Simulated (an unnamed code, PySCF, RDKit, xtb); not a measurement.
# Si2H4OF: a search for the lowest isomer, part 2 of 2

Given the formula Si2H4OF (odd number of electrons) and nothing else, which arrangement of the atoms is the most stable in the gas at 298.15 K, and what are its properties?

xtb, the unnamed code and PySCF; isolated molecules.

## 11. c744c at CCSD(T)/def2-SVP

Contents of input.yaml:

```yaml
crystal:
  periodic: [false, false, false]
  atoms:
    - {symbol: F, position_ang: [-0.360242, 3.885552, 1.090231]}
    - {symbol: O, position_ang: [-0.808198, 1.290167, 1.481428]}
    - {symbol: Si, position_ang: [-0.607473, 2.748045, 2.216098]}
    - {symbol: Si, position_ang: [-0.250682, 0.202867, 0.352746]}
    - {symbol: H, position_ang: [-1.897574, 3.065212, 2.911271]}
    - {symbol: H, position_ang: [-0.637976, -1.158922, 0.795412]}
    - {symbol: H, position_ang: [-0.859655, 0.487478, -0.971345]}
    - {symbol: H, position_ang: [1.229734, 0.281407, 0.235827]}
basis:
  gaussian:
    orbitals: def2-SVP
total_charge: 0
magnetization:
  spin_polarized: true
  initial_magnetization: 1
correlation:
  method: ccsd_t
  frozen_orbitals: {H: 0, O: 1, F: 1, Si: 5}
scf:
  omitted_lower_state_checks: [cluster_reference]
```

On the command line:

```console
$ dft run input.yaml --threads 1 --pin off --max-ram 2610MiB --events-out events.jsonl --progress --plain --runs-dir runs
```

The log of the run (excerpt; [...] marks lines left out):

```text
Warning: RAYON_NUM_THREADS=1 ignored (pool sized by the plan → 1); use --threads N
Functional definition: HF
  name "HF"
[...]
791 factors; integrals over basis functions are off by at most 1.2e-3 eV
[...]
mean field -20524.77961425 eV, -754.2717386285 hartree, gradient 1.2e-6 eV, S^2 0.753808; 0 other end points of the search recorded, 0 dependent functions left out
12 core orbitals not correlated: weight in the atoms' cores, before any rotation towards them, 1.000 or more for the frozen orbitals, at most 0.000 for the correlated occupied ones
reference -20524.77961425 eV, -754.2717386285 hartree; 13, 12 occupied and 59, 60 virtual orbitals, 791 factors
second order -14.79748008 eV of doubles, -0.00000000 eV of singles
cycle   1  -15.23560836 eV  change   -4.4e-1 eV  update   9.9e-2
[...]
cycle  10  -15.77612645 eV  change    8.2e-6 eV  update   1.7e-5
perturbative correction -0.30596422 eV, -0.0112439776 hartree
Total energy: -20540.86170491 eV, -754.8627445595 hartree
Checks for a lower state left out: cluster_reference
```

Run time: 9 s. Hardware: 1 thread of Intel Xeon 6975P-C (Granite Rapids), shared host.

## 12. The ranking

Energies in kcal/mol from c634c; G adds the thermal terms to the CCSD(T)/def2-SVP + MP2/def2-TZVPP - MP2/def2-SVP energy. The columns left of the relaxed level are at the tight-binding geometries.

```csv
label,SMILES,spin,GFN2-xTB,HF/STO-3G,r2SCAN-D4/def2-SVP,B3LYP/6-31G*,HF/def2-SVP,MP2/def2-SVP,CCSD(T)/def2-SVP + MP2/def2-TZVPP - MP2/def2-SVP,G,share at equilibrium,T1
c634c,F[SiH2]O[SiH2],doublet,0.0,0.0,0.0,0.0,0.0,0.0,0.0,0.0,98.6 %,0.013
c744c,F[SiH]O[SiH3],doublet,4.4,-3.2,2.5,2.6,3.6,3.2,2.7,2.5,1.4 %,0.014
```

Lowest found: c634c, `F[SiH2]O[SiH2]`, a doublet of point group C1. Bond lengths: F1–Si3 1.610 Å, O2–Si3 1.639 Å, O2–Si4 1.664 Å, Si3–H5 1.482 Å, Si3–H6 1.478 Å, Si4–H7 1.493 Å, Si4–H8 1.495 Å. Angles: F1–Si3–O2 110.0°, Si3–O2–Si4 149.3°, F1–Si3–H5 107.7°, F1–Si3–H6 108.4°, O2–Si3–H5 110.0°, O2–Si3–H6 108.1°, O2–Si4–H7 107.6°, O2–Si4–H8 109.7°, H5–Si3–H6 112.7°, H7–Si4–H8 109.8°.

```xyz
8

F    -0.6184    2.8974    1.9411
O    -0.3501    0.2552    1.7870
Si   -0.8922    1.6013    1.0262
Si    0.9103   -0.6010    2.4565
H    -0.1644    1.7906   -0.2503
H    -2.3519    1.4647    0.8369
H     0.5413   -2.0473    2.4245
H     1.1199   -0.1643    3.8706
```

## 13. Density, orbitals and dipole (PBE0/def2-TZVPD)

Contents of input.yaml:

```yaml
crystal:
  periodic: [false, false, false]
  atoms:
    - {symbol: F, position_ang: [-0.618448, 2.897398, 1.941080]}
    - {symbol: O, position_ang: [-0.350077, 0.255174, 1.787020]}
    - {symbol: Si, position_ang: [-0.892178, 1.601301, 1.026171]}
    - {symbol: Si, position_ang: [0.910283, -0.600957, 2.456544]}
    - {symbol: H, position_ang: [-0.164405, 1.790615, -0.250348]}
    - {symbol: H, position_ang: [-2.351887, 1.464679, 0.836936]}
    - {symbol: H, position_ang: [0.541282, -2.047289, 2.424496]}
    - {symbol: H, position_ang: [1.119940, -0.164340, 3.870637]}
basis:
  gaussian:
    orbitals: def2-TZVPD
magnetization:
  spin_polarized: true
  initial_magnetization: 1
hamiltonian:
  xc: pbe0
output: {forces: true, orbitals: {seedname: orbitals}}
```

On the command line:

```console
$ dft run input.yaml --threads 1 --pin off --max-ram 2610MiB --events-out events.jsonl --progress --plain --runs-dir runs
```

The log of the run (excerpt; [...] marks lines left out):

```text
Warning: RAYON_NUM_THREADS=1 ignored (pool sized by the plan → 1); use --threads N
Functional definition: PBE0
  name "PBE0"
[...]
1177 factors; their error is unknown
[...]
mean field -20578.03229078 eV, -756.2287383949 hartree, gradient 2.0e-5 eV, S^2 0.752147; 0 other end points of the search recorded, 0 dependent functions left out
[...]
reference -20578.03233155 eV, -756.2287398933 hartree; 25, 24 occupied and 177, 178 virtual orbitals, 1177 factors
Total energy: -20578.03233155 eV, -756.2287398933 hartree
Atom 0 at    -0.618448     2.897398     1.941080 Å, force    -0.092457    -0.441291    -0.304468 eV/Å
Atom 1 at    -0.350077     0.255174     1.787020 Å, force     0.234277     0.221778    -0.008287 eV/Å
Atom 2 at    -0.892178     1.601301     1.026171 Å, force     0.275022    -0.201645     0.446659 eV/Å
Atom 3 at     0.910283    -0.600957     2.456544 Å, force    -0.462074     0.251912    -0.148410 eV/Å
Atom 4 at    -0.164405     1.790615    -0.250348 Å, force    -0.001979     0.036221     0.079110 eV/Å
Atom 5 at    -2.351887     1.464679     0.836936 Å, force     0.050386     0.041364     0.054763 eV/Å
Atom 6 at     0.541282    -2.047289     2.424496 Å, force     0.009112     0.069668    -0.036969 eV/Å
Atom 7 at     1.119940    -0.164340     3.870637 Å, force    -0.012286     0.021994    -0.082399 eV/Å
Dipole moment:     0.008704    -0.190123    -0.139325 e Å
```

Wall time 8.1 s (1 thread of Intel Xeon 6975P-C (Granite Rapids), shared host); peak memory 0.56 GiB.

## 14. Frequencies after a tight-binding relaxation (GFN2-xTB)

Contents of start.xyz:

```xyz
8
c634c
F     -0.618448     2.897398     1.941080
O     -0.350077     0.255174     1.787020
Si    -0.892178     1.601301     1.026171
Si     0.910283    -0.600957     2.456544
H     -0.164405     1.790615    -0.250348
H     -2.351887     1.464679     0.836936
H      0.541282    -2.047289     2.424496
H      1.119940    -0.164340     3.870637
```

On the command line:

```console
$ xtb start.xyz --gfn 2 --ohess tight --uhf 1
```

The log of the run (excerpt; [...] marks lines left out):

```text
* xtb version 6.7.1
[...]
          :  # basis functions                  32          :
[...]
          :  # electrons                        25          :
[...]
          :  Hamiltonian                  GFN2-xTB          :
[...]
          :  net charge                          0          :
          :  unpaired electrons                  1          :
[...]
   *** convergence criteria satisfied after 12 iterations ***
[...]
   *** GEOMETRY OPTIMIZATION CONVERGED AFTER 20 ITERATIONS ***
[...]
   *** convergence criteria satisfied after 3 iterations ***
[...]
         ::                     SUMMARY                     ::
         :::::::::::::::::::::::::::::::::::::::::::::::::::::
         :: total energy             -14.413619222283 Eh    ::
         :: gradient norm              0.000216953676 Eh/a0 ::
         :: HOMO-LUMO gap              2.543203814811 eV    ::
         ::.................................................::
         :: SCC energy               -14.494893018352 Eh    ::
         :: -> isotropic ES            0.055677481943 Eh    ::
         :: -> anisotropic ES         -0.003454183710 Eh    ::
         :: -> anisotropic XC         -0.000311977746 Eh    ::
         :: -> dispersion             -0.004798124667 Eh    ::
         :: repulsion energy           0.081273796069 Eh    ::
         :: add. restraining           0.000000000000 Eh    ::
         :: total charge               0.000000000000 e     ::
         :::::::::::::::::::::::::::::::::::::::::::::::::::::
[...]
        13        1.0000           -0.2844751              -7.7410 (HOMO)
        14                         -0.1910142              -5.1978 (LUMO)
[...]
     #   Z          covCN         q      C6AA      α(0)
     1   9 F        0.705    -0.283    12.137     4.114
     2   8 O        1.540    -0.442    21.756     6.292
     3  14 Si       3.373     0.588   107.226    20.531
     4  14 Si       2.664     0.413   178.958    29.378
     5   1 H        0.922    -0.072     4.664     3.377
     6   1 H        0.921    -0.075     4.760     3.412
     7   1 H        0.920    -0.067     4.548     3.335
     8   1 H        0.921    -0.063     4.413     3.285
[...]
          | TOTAL ENERGY              -14.413619222285 Eh   |
          | TOTAL ENTHALPY            -14.367220957027 Eh   |
          | TOTAL FREE ENERGY         -14.406752098369 Eh   |
          | GRADIENT NORM               0.000217058642 Eh/α |
[...]
```

## 15. Electronic excitations (TD-PBE0/def2-SVPD)

Contents of calc.py:

```python
from pyscf import gto, dft, tdscf

mol = gto.Mole()
mol.atom = '''
F     -0.618448     2.897398     1.941080
O     -0.350077     0.255174     1.787020
Si    -0.892178     1.601301     1.026171
Si     0.910283    -0.600957     2.456544
H     -0.164405     1.790615    -0.250348
H     -2.351887     1.464679     0.836936
H      0.541282    -2.047289     2.424496
H      1.119940    -0.164340     3.870637
'''
mol.verbose = 3
mol.basis = 'def2-svpd'
mol.max_memory = 1860
mol.spin = 1
mol.build()

mf = dft.UKS(mol)
mf.xc = 'pbe0'
mf = mf.density_fit(auxbasis='def2-universal-jkfit')
mf.max_cycle = 100
mf.grids.level = 2
mf.kernel()
if not mf.converged:
    mf = mf.newton().run(mf.mo_coeff, mf.mo_occ)

etot = mf.e_tot
print('E(%s) = %.9f' % ('PBE0', etot))

td = mf.TDA()
td.nstates = 5
td.kernel()
td.analyze()
roots = td.e * 27.211386
osc = td.oscillator_strength()
print('state   eV      nm      f')
for i, (w, f) in enumerate(zip(roots, osc), 1):
    print('%3d %9.4f %8.1f %9.5f' % (i, w, 1239.842 / w, f))
```

On the command line:

```console
$ OMP_NUM_THREADS=1 python calc.py
```

The log of the run:

```text
WARN: HOMO -0.17164478812729 >= LUMO -0.17164478812729

converged SCF energy = -755.809221227411  <S^2> = 0.75188267  2S+1 = 2.0018818
E(PBE0) = -755.809221227
Excitation energies (eV)
[4.37690732 4.95185856 5.47967251 5.76071862 5.79155552]

** Excitation energies and oscillator strengths **
state   eV      nm      f
  1    4.3769    283.3   0.02860
  2    4.9519    250.4   0.00403
  3    5.4797    226.3   0.03568
  4    5.7607    215.2   0.03409
  5    5.7916    214.1   0.03991
```

The roots found:

```csv
excited state,energy (eV),strength
1,4.377,0.0286
2,4.952,0.0040
3,5.480,0.0357
4,5.761,0.0341
5,5.792,0.0399
```

## 16. The cation at the same geometry (PBE0/def2-TZVPD)

input.yaml, as its differences from that of step 13:

```diff
@@ -12,9 +12,4 @@
 basis:
-  gaussian:
-    orbitals: def2-TZVPD
-magnetization:
-  spin_polarized: true
-  initial_magnetization: 1
-hamiltonian:
-  xc: pbe0
-output: {forces: true, orbitals: {seedname: orbitals}}
+  gaussian: {orbitals: def2-TZVPD}
+total_charge: 1
+hamiltonian: {xc: pbe0}
```

On the command line:

```console
$ dft run input.yaml --threads 1 --pin off --max-ram 2610MiB --events-out events.jsonl --progress --plain --runs-dir runs
```

The log of the run:

```text
Warning: RAYON_NUM_THREADS=1 ignored (pool sized by the plan → 1); use --threads N
[... 2 set-up lines as earlier in the session ...]
  parameter a = 0.25
  parameter kappa = 0.804
  parameter beta = 0.06672455060314922
  exchange = (1 - a)*pbe_x(kappa = kappa, mu = beta*pi^2/3) + a*exact_x
  correlation = pbe_c(beta = beta)
1177 factors; their error is unknown
mean field evaluation 1: about -20554.2301 eV, gradient 9.8e1 eV
mean field evaluation 2: about -20453.6704 eV, gradient 2.2e2 eV
mean field evaluation 4: about -20569.3176 eV, gradient 8.0e0 eV
mean field evaluation 8: about -20569.4286 eV, gradient 6.1e-2 eV
mean field evaluation 16: about -20569.4499 eV, gradient 4.2e-5 eV
mean field -20569.44988736 eV, -755.9133408866 hartree, gradient 4.2e-5 eV, S^2 0.000000; 0 other end points of the search recorded, 0 dependent functions left out
reference -20569.44992807 eV, -755.9133423827 hartree; 24, 24 occupied and 178, 178 virtual orbitals, 1177 factors
Total energy: -20569.44992807 eV, -755.9133423827 hartree
```

It took 3.3 s on 1 thread of Intel Xeon 6975P-C (Granite Rapids), shared host.

Difference from the parent: 8.58 eV. Only this spin of the product was run; a higher spin can lie lower.

## 17. The anion at the same geometry (PBE0/def2-TZVPD)

input.yaml, as its differences from that of step 16:

```diff
@@ -1 +1,4 @@
+basis:
+  gaussian:
+    orbitals: def2-TZVPD
 crystal:
@@ -11,5 +14,8 @@
     - {symbol: H, position_ang: [1.119940, -0.164340, 3.870637]}
-basis:
-  gaussian: {orbitals: def2-TZVPD}
-total_charge: 1
-hamiltonian: {xc: pbe0}
+total_charge: -1
+magnetization:
+  spin_polarized: false
+hamiltonian:
+  xc: {name: PBE0}
+scf:
+  lower_state_search: "off"
```

On the command line:

```console
$ dft run input.yaml --threads 1 --pin off --max-ram 2610MiB --events-out events.jsonl --progress --plain --runs-dir runs
```

The log of the run (excerpt; [...] marks lines left out):

```text
Warning: RAYON_NUM_THREADS=1 ignored (pool sized by the plan → 1); use --threads N
[... 2 set-up lines as earlier in the session ...]
[...]
1177 factors; their error is unknown
[...]
mean field -20578.77618362 eV, -756.2560759525 hartree, gradient 5.2e-6 eV, S^2 0.000000; 0 other end points of the search recorded, 0 dependent functions left out
reference -20578.77622613 eV, -756.2560775147 hartree; 25, 25 occupied and 177, 177 virtual orbitals, 1177 factors
Total energy: -20578.77622613 eV, -756.2560775147 hartree
Checks for a lower state left out: stability, starts, cluster_reference, orbital_swaps, neighbouring_geometries, increment
```

Wall time 2.5 s (1 thread of Intel Xeon 6975P-C (Granite Rapids), shared host).

Parent less the species with the added electron: 0.74 eV.

## 18. The quartet at the same geometry (PBE0/def2-TZVPD)

input.yaml, as its differences from that of step 17:

```diff
@@ -1,4 +1 @@
-basis:
-  gaussian:
-    orbitals: def2-TZVPD
 crystal:
@@ -14,8 +11,5 @@
     - {symbol: H, position_ang: [1.119940, -0.164340, 3.870637]}
-total_charge: -1
-magnetization:
-  spin_polarized: false
-hamiltonian:
-  xc: {name: PBE0}
-scf:
-  lower_state_search: "off"
+basis:
+  gaussian: {orbitals: def2-TZVPD}
+hamiltonian: {xc: {name: PBE0}}
+magnetization: {spin_polarized: true, initial_magnetization: 3}
```

On the command line:

```console
$ dft run input.yaml --threads 1 --pin off --max-ram 2610MiB --events-out events.jsonl --progress --plain --runs-dir runs
```

The log of the run (excerpt; [...] marks lines left out):

```text
Warning: RAYON_NUM_THREADS=1 ignored (pool sized by the plan → 1); use --threads N
[... 7 set-up lines as earlier in the session ...]
1177 factors; their error is unknown
mean field evaluation 1: about -20562.8035 eV, gradient 4.4e1 eV
mean field evaluation 2: about -20518.8906 eV, gradient 1.1e2 eV
mean field evaluation 4: about -20568.1675 eV, gradient 1.7e1 eV
mean field evaluation 8: about -20570.8477 eV, gradient 1.5e0 eV
mean field evaluation 16: about -20570.9915 eV, gradient 1.4e-1 eV
mean field evaluation 32: about -20571.0172 eV, gradient 6.1e-5 eV
mean field -20571.01715961 eV, -755.9709370793 hartree, gradient 2.3e-5 eV, S^2 3.756846; 7 other end points of the search recorded, 0 dependent functions left out
reference -20571.01720880 eV, -755.9709388870 hartree; 26, 23 occupied and 176, 179 virtual orbitals, 1177 factors
Total energy: -20571.01720880 eV, -755.9709388870 hartree
```

Run time: 20 s. Hardware: 1 thread of Intel Xeon 6975P-C (Granite Rapids), shared host; peak memory 0.57 GiB.

It lies 7.02 eV above the doublet.

## 19. Stability of the SCF solution (PBE0/def2-SVP)

Contents of input.py:

```python
from pyscf import gto, dft

mol = gto.M(
    atom=[
    ('F', (-0.618448, 2.897398, 1.941080)),
    ('O', (-0.350077, 0.255174, 1.787020)),
    ('Si', (-0.892178, 1.601301, 1.026171)),
    ('Si', (0.910283, -0.600957, 2.456544)),
    ('H', (-0.164405, 1.790615, -0.250348)),
    ('H', (-2.351887, 1.464679, 0.836936)),
    ('H', (0.541282, -2.047289, 2.424496)),
    ('H', (1.119940, -0.164340, 3.870637)),
],
    max_memory=1860,
    verbose=3,
    spin=1,
    basis='def2-svp',
)

myscf = dft.UKS(mol, xc='pbe0')
myscf = myscf.density_fit(auxbasis='def2-universal-jkfit')
myscf.grids.level = 3
myscf.max_cycle = 100
myscf.kernel()
if not myscf.converged:
    myscf = myscf.newton().run(myscf.mo_coeff, myscf.mo_occ)

energy = myscf.e_tot
print('Final energy', energy)
mo_i, mo_e, stable_i, stable_e = myscf.stability(internal=True, external=True, return_status=True)
print('stable: internal', stable_i, 'external', stable_e)
```

On the command line:

```console
$ OMP_NUM_THREADS=1 python input.py
```

The log of the run:

```text
WARN: HOMO -0.17182555251568 >= LUMO -0.17182555251568

converged SCF energy = -755.790019566753  <S^2> = 0.75143634  2S+1 = 2.0014358
Final energy -755.7900195667535
<class 'pyscf.df.df_jk.DFUKS'> wavefunction is stable in the internal stability analysis
<class 'pyscf.df.df_jk.DFUKS'> wavefunction is stable in the real -> complex stability analysis
<class 'pyscf.df.df_jk.DFUKS'> wavefunction has an UHF/UKS -> GHF/GKS instability
stable: internal True external False
```

The stability test raises a flag; for an open shell a flag towards a general spinor solution can be the free rotation of the spin.

## 20. Results

What follows sums up all 2 parts.

| quantity | value |
| --- | --- |
| lowest structure found | F[SiH2]O[SiH2], doublet, C1 |
| next finalist | F[SiH]O[SiH3], doublet, 2.5 kcal/mol higher in G |
| share at equilibrium, among the finalists | 98.6 % |
| funnel | 45 starts, 34 minima at GFN2-xTB, 5 screening runs, 3 relaxed, 2 ranked |
| harmonic wavenumbers, lowest and highest (B3LYP/6-31G*) | 40 and 2310 cm⁻¹ |
| rotational constants, same geometry | 0.4302, 0.07196, 0.06402 cm⁻¹ |
| dipole moment (PBE0/def2-TZVPD) | 1.13 D |
| HOMO energy (highest over α and β) (PBE0/def2-TZVPD) | -6.29 eV |
| LUMO energy (lowest over α and β) (PBE0/def2-TZVPD) | -2.45 eV |
| lowest excitation (TD-PBE0/def2-SVPD) | 4.38 eV (f = 0.029) |
| strongest of the states computed, same level | 5.79 eV (f = 0.040) |
| vertical ionisation energy (to the singlet cation) | 8.58 eV |
| vertical electron affinity | 0.74 eV |
| vertical quartet less doublet | +7.02 eV |

`F[SiH2]O[SiH2]` comes out lowest. The margin, 2.5 kcal/mol, is modest. GFN2-xTB, r2SCAN-D4/def2-SVP, B3LYP/6-31G*, HF/def2-SVP and MP2/def2-SVP already put its bonding pattern lowest among the structures in one piece; HF/STO-3G favours the doublet F[SiH]O[SiH3]. The stability test raises a flag; for an open shell a flag towards a general spinor solution can be the free rotation of the spin. The search is not exhaustive (a finite list of starts, one conformer a finalist), so a lower isomer can't be ruled out. Patterns outside the rules of the enumeration were met only by chance.
